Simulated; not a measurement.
# CH₃BO₂: two torsions

The runs use an electronic-structure code; RKS CAM-B3LYP-D4/def2-SVP.

## (1) Where the work starts

SMILES `B=C(O)O`, 7 atoms, charge 0, spin multiplicity 1.

Atoms are counted from 1 here; the program's logs count them from 0.

Bond lengths: B1–C2 1.420 Å, B1–H5 1.194 Å, C2–O3 1.380 Å, C2–O4 1.380 Å, O3–H6 0.981 Å, O4–H7 0.981 Å. Angles: C2–B1–H5 179.9°, B1–C2–O3 121.7°, B1–C2–O4 121.7°, O3–C2–O4 116.7°, C2–O3–H6 107.6°, C2–O4–H7 107.5°.

Geometry (Å):

```
B    -0.66053    1.16809   -0.41512
C     0.00778   -0.01243    0.00435
O     0.02336   -0.40504    1.32754
O     0.67406   -0.82500   -0.89073
H    -1.22481    2.15974   -0.76745
H     0.95630   -0.38839    1.63164
H     0.22386   -1.69696   -0.89023
```

This geometry comes from a loose relaxation at PBE in a small basis, which is not shown.

## (3) Setting up the map

The axes are (1) dihedral B1–C2–O3–H6: 12 values from −180 to 150 °, periodic; (2) dihedral B1–C2–O4–H7: 12 values from −180 to 150 °, periodic.

Energies count from the relaxed molecule at the same level. Points are written as (first, second).

(The set-up runs are not shown.)

## (4) Grid point (90°, 90°)

input.yaml

```yaml
crystal:
  periodic: [false, false, false]
  atoms:
    - { symbol: B, position_ang: [-0.669935, 1.153852, -0.442643] }
    - { symbol: C, position_ang: [0.030049, 0.018271, -0.001852] }
    - { symbol: O, position_ang: [0.683418, -0.264138, 1.167504] }
    - { symbol: O, position_ang: [0.168678, -1.212495, -0.584983] }
    - { symbol: H, position_ang: [-1.179876, 2.114183, -0.909784] }
    - { symbol: H, position_ang: [0.035032, -0.668239, 1.764424] }
    - { symbol: H, position_ang: [0.958603, -1.154147, -1.144114] }
basis:
  gaussian: { orbitals: def2-SVP }
hamiltonian:
  xc: { name: CAM-B3LYP }
  dispersion: d4
output:
  forces: true
relax:
  f_tol: 0.02
  max_steps: 50
  escape_saddle: false
  constraints: [{ sites: [0, 1, 2, 5] }, { sites: [0, 1, 3, 6] }]
scf:
  lower_state_search: "off"
```

Run with:

```
> dft run input.yaml --threads 1 --pin off --max-ram 2560MiB --backend cpu --events-out ev --progress --plain --runs-dir out
```

What time and memory should one allow on 1 thread of Arm Neoverse V2, shared host?

About 4.8 s, with a peak of 0.14 GiB.
